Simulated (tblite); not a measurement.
# C6H18Si2: the cost of one run

Programs: PySCF 2.14.0 with density-fitted response routines of our own, and tblite 0.8.0. All values are computed, except where a source is named. Atoms count from 0 throughout.

### Step 1. The molecule as given

26 atoms, charge 0, multiplicity 1; geometry from: MMFF94s geometry. This is the first candidate.

Bonds of the start (Å): C0–C1 1.54, C0–H10 1.09, C0–H8 1.09, C0–H9 1.09, C1–C2 1.55, C1–H11 1.10, C1–H12 1.08, C2–C4 1.59, C2–H13 1.09, C2–Si3 1.94, C4–C6 1.56, C4–H17 1.09, C4–Si5 1.94, C6–C7 1.53, C6–H21 1.09, C6–H22 1.10, C7–H23 1.11, C7–H24 1.10, C7–H25 1.09, Si3–H14 1.48, Si3–H15 1.47, Si3–H16 1.48, Si5–H18 1.47, Si5–H19 1.48 and more.

### Step 2. GFN2-xTB relaxation, isomer A, conformer 1

Job settings and geometry (Å):

```
{"job": {"xc": "GFN2-xTB", "basis": "xTB", "kind": "relax"}, "charge": 0, "multiplicity": 1}
C      3.164800     0.209100     0.607400
C      1.709500     0.659000     0.363000
C      0.743900    -0.525400     0.091900
Si     0.972000    -1.274400    -1.683600
C     -0.745500    -0.092500     0.460800
Si    -1.943700    -1.596000     0.741800
C     -1.323800     0.993000    -0.502200
C     -2.462600     1.799600     0.116800
H      3.606000    -0.231300    -0.287000
H      3.764800     1.073600     0.894200
H      3.211300    -0.521700     1.418500
H      1.388400     1.181700     1.279300
H      1.693200     1.387600    -0.433700
H      1.015900    -1.338200     0.768800
H      2.379500    -1.702300    -1.846700
H      0.628100    -0.260500    -2.685400
H      0.092800    -2.461200    -1.829300
H     -0.692400     0.346900     1.458100
H     -2.303800    -2.190600    -0.557300
H     -3.159800    -1.120800     1.440400
H     -1.251100    -2.594500     1.594600
H     -1.676300     0.541100    -1.433000
H     -0.536200     1.715800    -0.755300
H     -3.354500     1.167200     0.304800
H     -2.771600     2.595400    -0.572000
H     -2.170100     2.262100     1.058500
```

Run with:

```console
> OMP_NUM_THREADS=1 python ens_run.py task.json out
```

One launch serves the whole session.

**Question.** How long does this first job take on 1 thread of Intel Xeon Platinum 8259CL at 2.50GHz, shared host?

About 3.5 s.
